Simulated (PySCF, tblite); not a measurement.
**C6H9ClGeO2: geometry, infrared bands and NMR shifts**

Wanted: the infrared bands and NMR shifts of C6H9ClGeO2 (`O=C1CC=CO[C@@H]1[CH2][GeH2][Cl]`), by calculation.

Computed with tblite 0.8.0 and PySCF 2.14.0, with density-fitted response routines of our own, on a single molecule in the gas phase. Atoms count from 0, in the outputs and in this text.

## 1. The molecule as given

19 atoms, charge 0, multiplicity 1; geometry from: force field or distance geometry start.

Bonds of the start (Å): O0–C1 1.24, C1–C2 1.48, C2–C3 1.50, C3–C4 1.33, C4–O5 1.39, O5–C6 1.41, C6–C7 1.51, C7–Ge8 1.92, Ge8–Cl9 2.18, C6–C1 1.49, C2–H10 1.12, C2–H11 1.11, C3–H12 1.10, C4–H13 1.09, C6–H14 1.14, C7–H15 1.13, C7–H16 1.11, Ge8–H17 1.56, Ge8–H18 1.54.

## 2. Optimising the geometry with GFN2-xTB

What the job is given:

```
{"job": {"kind": "relax", "xc": "GFN2-xTB", "basis": "xTB"}, "charge": 0, "multiplicity": 1}
O      0.160200    -2.025300     0.123000
C     -0.505500    -0.981100     0.180900
C     -1.921000    -1.016000    -0.243800
C     -2.477800     0.364900    -0.455900
C     -1.724500     1.450500    -0.356700
O     -0.363400     1.398500    -0.084300
C      0.070000     0.301500     0.684800
C      1.556300     0.266900     0.920700
Ge     2.628000    -0.138800    -0.618000
Cl     4.678200     0.301900    -0.024500
H     -1.937500    -1.474700    -1.267100
H     -2.548600    -1.644700     0.414500
H     -3.554000     0.476300    -0.664000
H     -2.243700     2.390000    -0.534600
H     -0.392000     0.460200     1.712400
H      1.772100    -0.533000     1.690800
H      1.851200     1.231900     1.381800
H      2.349900     0.802800    -1.828200
H      2.592100    -1.622600    -1.039300
```

Run with:

```console
> OMP_NUM_THREADS=1 python probes_run.py task.json out
```

The driver reads the jobs from task.json and runs them one after another.

Output:

```text
step      E/eV     max force
  0    -872.07116    3.232
  1    -872.25272    3.508
  2    -872.36609    0.813
  3    -872.40276    0.680
  4    -872.46112    0.518
  5    -872.47748    0.492
  6    -872.49930    0.323
  7    -872.51015    0.251
  8    -872.51803    0.242
  9    -872.52441    0.224
 10    -872.52955    0.178
 11    -872.53351    0.144
 12    -872.53797    0.173
 13    -872.54323    0.204
 14    -872.54860    0.206
 15    -872.55285    0.135
 16    -872.55587    0.141
 17    -872.55856    0.139
 18    -872.56139    0.148
 19    -872.56420    0.162
 20    -872.56723    0.136
 21    -872.57056    0.188
 22    -872.57367    0.156
 23    -872.57609    0.126
 24    -872.57793    0.101
 25    -872.57953    0.120
 26    -872.58109    0.124
 27    -872.58246    0.100
 28    -872.58366    0.098
 29    -872.58500    0.090
 30    -872.58674    0.134
 31    -872.58869    0.128
 32    -872.59043    0.093
 33    -872.59183    0.086
 34    -872.59315    0.089
 35    -872.59461    0.104
 36    -872.59620    0.138
 37    -872.59770    0.112
 38    -872.59900    0.091
 39    -872.60024    0.083
 40    -872.60161    0.118
 41    -872.60313    0.142
 42    -872.60458    0.108
 43    -872.60588    0.083
 44    -872.60718    0.104
 45    -872.60880    0.118
 46    -872.61083    0.128
 47    -872.61285    0.155
 48    -872.61441    0.141
 49    -872.61602    0.116
 50    -872.61782    0.143
 51    -872.61966    0.122
 52    -872.62153    0.122
 53    -872.62276    0.098
 54    -872.62357    0.057
 55    -872.62412    0.061
 56    -872.62454    0.058
 57    -872.62504    0.068
 58    -872.62572    0.062
 59    -872.62633    0.061
 60    -872.62695    0.061
 61    -872.62751    0.064
 62    -872.62806    0.065
 63    -872.62865    0.065
 64    -872.62930    0.064
 65    -872.62994    0.056
 66    -872.63050    0.052
 67    -872.63093    0.049
 68    -872.63130    0.052
 69    -872.63168    0.045
 70    -872.63201    0.038
 71    -872.63230    0.038
 72    -872.63256    0.044
 73    -872.63293    0.053
 74    -872.63351    0.054
 75    -872.63429    0.066
 76    -872.63502    0.064
 77    -872.63550    0.048
 78    -872.63584    0.046
 79    -872.63623    0.048
 80    -872.63669    0.045
 81    -872.63715    0.058
 82    -872.63746    0.053
 83    -872.63768    0.045
 84    -872.63792    0.036
 85    -872.63827    0.052
 86    -872.63876    0.074
 87    -872.63938    0.078
 88    -872.64011    0.063
 89    -872.64094    0.065
 90    -872.64184    0.074
 91    -872.64276    0.076
 92    -872.64366    0.081
 93    -872.64451    0.078
 94    -872.64541    0.109
 95    -872.64650    0.086
 96    -872.64806    0.091
 97    -872.64889    0.071
 98    -872.64990    0.071
 99    -872.65047    0.069
100    -872.65111    0.062
101    -872.65182    0.069
102    -872.65263    0.067
103    -872.65320    0.073
104    -872.65354    0.057
105    -872.65384    0.061
106    -872.65439    0.069
107    -872.65482    0.092
108    -872.65523    0.051
109    -872.65546    0.037
110    -872.65564    0.036
111    -872.65581    0.043
112    -872.65599    0.040
113    -872.65617    0.031
114    -872.65631    0.025
115    -872.65639    0.017
116    -872.65642    0.010
117    -872.65643    0.011
118    -872.65645    0.011
119    -872.65646    0.007
```

Along the way: (not every step is listed)

```tsv
step	energy from step 0 (eV)	largest force (eV/Å)
0	0.0000	3.2318
1	-0.1816	3.5078
2	-0.2949	0.8131
3	-0.3316	0.6803
4	-0.3900	0.5185
5	-0.4063	0.4920
6	-0.4281	0.3226
7	-0.4390	0.2513
8	-0.4469	0.2417
18	-0.4902	0.1477
28	-0.5125	0.0985
38	-0.5278	0.0907
48	-0.5433	0.1406
58	-0.5546	0.0620
68	-0.5601	0.0517
78	-0.5647	0.0462
88	-0.5690	0.0631
98	-0.5787	0.0707
108	-0.5841	0.0507
114	-0.5851	0.0247
115	-0.5852	0.0172
116	-0.5853	0.0100
117	-0.5853	0.0108
118	-0.5853	0.0111
119	-0.5853	0.0072
```

Distances of close pairs at the start and the end, largest changes first:

```tsv
bond	before (Å)	after (Å)	change (Å)
C7–Ge8	1.919	1.995	+0.077
Ge8–Cl9	2.179	2.121	-0.059
Ge8–H17	1.558	1.508	-0.050
C7–H15	1.131	1.089	-0.042
Ge8–H18	1.543	1.506	-0.037
O0–C1	1.240	1.204	-0.035
C6–H14	1.138	1.104	-0.034
C4–O5	1.389	1.356	-0.033
```

The end geometry stands in the next job.

## 3. Vibrational analysis with GFN2-xTB

What the job is given:

```
{"job": {"kind": "ir", "xc": "GFN2-xTB", "basis": "xTB"}, "charge": 0, "multiplicity": 1}
O      0.293342    -1.819789    -0.420190
C     -0.471272    -1.010660     0.039111
C     -1.946879    -0.973561    -0.219974
C     -2.342930     0.444554    -0.539244
C     -1.489807     1.451655    -0.417460
O     -0.236754     1.358922     0.093187
C      0.014734     0.181169     0.855053
C      1.500647     0.109574     1.117159
Ge     2.487241    -0.181962    -0.592539
Cl     4.180566     1.089325    -0.475760
H     -2.194407    -1.641170    -1.048524
H     -2.483368    -1.330903     0.666012
H     -3.334222     0.607823    -0.925085
H     -1.717069     2.464469    -0.715651
H     -0.567113     0.239807     1.791186
H      1.709537    -0.700617     1.814981
H      1.823902     1.044965     1.572348
H      1.722641     0.244656    -1.820472
H      3.041405    -1.569004    -0.781601
```

Output:

```text
mode    cm-1     km/mol
  1      38.5      0.59
  2      63.1      3.90
  3      76.7      0.68
  4     103.7      6.96
  5     124.3      6.18
  6     141.7     20.55
  7     274.7      5.80
  8     308.0      3.35
  9     360.8     67.95
 10     402.2     31.50
 11     415.0     29.52
 12     443.8      0.53
 13     465.9      3.93
 14     545.1     25.95
 15     592.8     20.93
 16     642.3      3.90
 17     677.2     38.32
 18     702.4    286.40
 19     753.1     13.89
 20     764.1     51.90
 21     804.6    186.13
 22     824.0      8.43
 23     838.9      1.89
 24     858.1      1.95
 25     938.7      9.40
 26     964.1     58.84
 27     988.7      6.20
 28    1072.3     19.99
 29    1078.8      6.83
 30    1080.1    126.58
 31    1145.3      6.89
 32    1146.5      6.01
 33    1202.5     74.73
 34    1227.3      7.21
 35    1261.6     13.26
 36    1276.3      9.17
 37    1295.6      2.83
 38    1307.8     65.08
 39    1427.2     10.89
 40    1428.8      2.43
 41    1717.1    104.80
 42    1775.9    310.01
 43    1907.4    167.54
 44    1969.4    405.57
 45    2823.2     61.47
 46    2923.0      9.47
 47    2982.3      9.87
 48    2987.0     21.34
 49    2993.5     18.30
 50    3085.8      7.64
 51    3123.8     21.19
```

Hardware: 1 thread of Arm Neoverse N1, shared host.

Which atoms move in the most intense modes:

```tsv
cm⁻¹	km/mol	atoms
702	286.4	H17 57 %, H18 25 %
805	186.1	H18 48 %, H17 47 %
1080	126.6	H12 34 %, O5 29 %, C4 10 %
1202	74.7	H13 27 %, C6 14 %, H12 12 %, C7 11 %
1717	104.8	C4 48 %, C3 46 %
1776	310.0	C1 62 %, O0 37 %
1907	167.5	H17 67 %, H18 32 %
1969	405.6	H18 67 %, H17 31 %
```

## 4. Nuclear shieldings: PBE0/pcSseg-1

Settings changed since step 3:

```diff
@@ -1,2 +1,2 @@
-{"job": {"kind": "ir", "xc": "GFN2-xTB", "basis": "xTB"}, "charge": 0, "multiplicity": 1}
+{"job": {"kind": "nmr", "xc": "PBE0", "basis": "pcSseg-1"}, "charge": 0, "multiplicity": 1}
 O      0.293342    -1.819789    -0.420190
```

Level: GIAO PBE0/pcSseg-1 NMR shielding, non-relativistic, gas phase.

Output:

```text
coarse grid: 77424 points
cycle   1  E = -2920.3844034054  dE =  1.001e+00  |g| = 1.241e+00  |ddm| = 4.167e+00
cycle   2  E = -2919.9856835669  dE =  3.987e-01  |g| = 1.901e+00  |ddm| = 2.266e+00
cycle   3  E = -2920.5565150588  dE = -5.708e-01  |g| = 4.129e-01  |ddm| = 1.745e+00
cycle   4  E = -2920.5859210746  dE = -2.941e-02  |g| = 9.908e-02  |ddm| = 3.427e-01
cycle   5  E = -2920.5872938940  dE = -1.373e-03  |g| = 2.510e-02  |ddm| = 8.776e-02
cycle   6  E = -2920.5874061680  dE = -1.123e-04  |g| = 8.883e-03  |ddm| = 2.240e-02
cycle   7  E = -2920.5874176435  dE = -1.148e-05  |g| = 2.511e-03  |ddm| = 7.362e-03
cycle   8  E = -2920.5874188684  dE = -1.225e-06  |g| = 9.655e-04  |ddm| = 2.937e-03
final grid: 162800 points
cycle   9  E = -2920.5873728299  dE =  4.490e-07  |g| = 1.863e-03  |ddm| = 3.189e-03
cycle  10  E = -2920.5873706676  dE =  2.162e-06  |g| = 3.705e-03  |ddm| = 4.496e-03
cycle  11  E = -2920.5873735834  dE = -2.916e-06  |g| = 1.558e-04  |ddm| = 3.016e-03
cycle  12  E = -2920.5873735883  dE = -4.883e-09  |g| = 2.907e-05  |ddm| = 1.277e-04
cycle  13  E = -2920.5873735885  dE = -1.578e-10  |g| = 1.158e-05  |ddm| = 3.353e-05
converged SCF energy = -2920.5873735885

GIAO shielding tensors (ppm)
atom      isotropic    diamagn.    paramagn.     s11        s22        s33       span
  0 O     -301.019     402.307    -703.326   -860.356   -397.578    354.876   1215.232
  1 C      -29.520     253.168    -282.689   -111.730    -82.627    105.797    217.527
  2 C      145.166     251.067    -105.901    129.251    142.432    163.815     34.564
  3 C       82.904     259.937    -177.033    -10.206    110.107    148.812    159.018
  4 C       34.117     247.527    -213.410    -69.199     60.430    111.121    180.320
  5 O      186.793     397.954    -211.161    108.203    191.298    260.880    152.677
  6 C      106.790     252.836    -146.046     89.860    109.530    120.981     31.121
  7 C      161.901     250.340     -88.439    147.754    158.566    179.384     31.630
  8 Ge    1382.831    2754.290   -1371.460   1272.679   1379.160   1496.653    223.974
  9 Cl    1001.885    1147.204    -145.319    938.274   1001.991   1065.391    127.117
 10 H       28.850      29.801      -0.951     24.938     27.772     33.839      8.901
 11 H       28.371      29.153      -0.782     25.190     26.252     33.670      8.480
 12 H       26.766      29.799      -3.033     24.213     27.014     29.073      4.860
 13 H       25.054      28.993      -3.938     22.008     26.414     26.741      4.733
 14 H       27.030      32.541      -5.511     22.461     27.609     31.021      8.560
 15 H       30.166      30.300      -0.135     25.472     28.176     36.848     11.376
 16 H       30.218      30.302      -0.084     25.455     29.664     35.534     10.080
 17 H       26.736      28.940      -2.204     19.454     24.257     36.498     17.044
 18 H       26.032      28.093      -2.062     17.679     22.522     37.894     20.216
```

Wall time 2 min (1 thread of Arm Neoverse N1, shared host); peak memory 1.1 GiB.

The references, computed at this level on geometries of the same kind, shield at (ppm): ¹H TMS 31.72, ¹³C TMS 186.9, ¹⁷O H2O 336.1, ⁷³Ge GeMe4 1331, ³⁵Cl HCl 950. Their shielding less the atom's gives the shift. The references are single molecules in the gas phase, so shifts against H2O, NH3, PH3, H3PO4 or CFCl3 are not on the usual liquid scales and can be off by tens of ppm.

```tsv
atoms	environment	σ (ppm)	δ (ppm)
C1	ketone carbonyl carbon	-29.5	216.4
C4	alkene carbon bearing oxygen	34.1	152.8
C3	β carbon of an enol-ether or enamine type C=C	82.9	104.0
C6	sp3 CH bonded to O, α to a carbonyl	106.8	80.1
C2	sp3 CH2 α to a carbonyl	145.2	41.8
C7	sp3 CH2 bonded to Ge	161.9	25.0
H13	hydrogen on an alkene carbon bearing oxygen	25.05	6.66
H18	hydrogen on a germanium bonded to C, Cl	26.03	5.69
H17	hydrogen on a germanium bonded to C, Cl	26.74	4.98
H12	hydrogen on a β carbon of an enol-ether or enamine type C=C	26.77	4.95
H14	hydrogen on an sp3 CH bonded to O, α to a carbonyl	27.03	4.69
H11	hydrogen on an sp3 CH2 α to a carbonyl	28.37	3.35
H10	hydrogen on an sp3 CH2 α to a carbonyl	28.85	2.87
H15	hydrogen on an sp3 CH2 bonded to Ge	30.17	1.55
H16	hydrogen on an sp3 CH2 bonded to Ge	30.22	1.50
O0	ketone oxygen	-301.0	637.1
O5	ether oxygen	186.8	149.3
Ge8	germanium bonded to C, Cl, 2 H	1383	-52
Cl9	chlorine bonded to Ge	1002	-52
```

Charges from the same density, by scheme (e):

```tsv
atoms	Mulliken	IAO	Hirshfeld	ESP fit
O0	-0.36	-0.38	-0.18	-0.44
C1	0.23	0.38	0.17	0.49
C2	-0.10	-0.32	-0.08	-0.09
C3	-0.32	-0.25	-0.09	-0.20
C4	0.24	0.04	0.02	-0.18
O5	-0.45	-0.33	-0.10	-0.17
C6	-0.03	0.04	0.03	0.11
C7	-0.39	-0.51	-0.16	-0.31
Ge8	0.49	0.69	0.33	0.22
Cl9	-0.36	-0.35	-0.19	-0.24
```

Mayer bond orders: O0–C1 1.96, C1–C2 1.00, C2–C3 1.01, C3–C4 1.82, C4–O5 1.03, O5–C6 0.84, C6–C7 1.07, C7–Ge8 0.90, Ge8–Cl9 0.91, C6–C1 0.88.

Ring of atoms C1, C2, C3, C4, O5, C6: NICS(0) 0.5, NICS(1) -1.4, NICS(1)zz 1.6 ppm (means of both faces; NICS(1) differs between them: -2.5 and -0.3).

## 5. Results

```
                                 quantity                                                     value
strongest single infrared mode (GFN2-xTB)                                     1969 cm⁻¹, 406 km/mol
             zero-point energy (GFN2-xTB)                                             83.4 kcal/mol
   ¹³C shifts against TMS (PBE0/pcSseg-1)                 216.4, 152.8, 104.0, 80.1, 41.8, 25.0 ppm
    ¹H shifts against TMS (PBE0/pcSseg-1)  6.66, 5.69, 4.98, 4.95, 4.69, 3.35, 2.87, 1.55, 1.50 ppm
   ¹⁷O shifts against H2O (PBE0/pcSseg-1)                                          637.1, 149.3 ppm
⁷³Ge shifts against GeMe4 (PBE0/pcSseg-1)                                                   -52 ppm
  ³⁵Cl shifts against HCl (PBE0/pcSseg-1)                                                   -52 ppm
```

In words: The optimisation took 119 steps and gained 0.585 eV; among the close pairs (by a distance rule), C7–Ge8 changed most, from 1.919 to 1.995 Å. All 51 modes are real, so the xTB geometry is a minimum. The strongest single mode, at 1969 cm⁻¹, moves mainly H18. Unscaled tight-binding wavenumbers are off by several per cent, some by more. Its intensities can rank the bands wrongly. C1 (ketone carbonyl carbon) lies farthest downfield among carbon, at 216.4 ppm; the double bond to the heteroatom, with no lone-pair donor beside it, deshields it most. The most deshielded hydrogen is H13 (hydrogen on an alkene carbon bearing oxygen), at 6.66 ppm: attached to an sp2 carbon and in the plane of the double bond. At PBE0/pcSseg-1: The widest tensor belongs to O0: span 1215 ppm, with a paramagnetic part of -703 ppm. Spin-orbit coupling is left out, which matters for shieldings and couplings at and beside the heavy atoms.
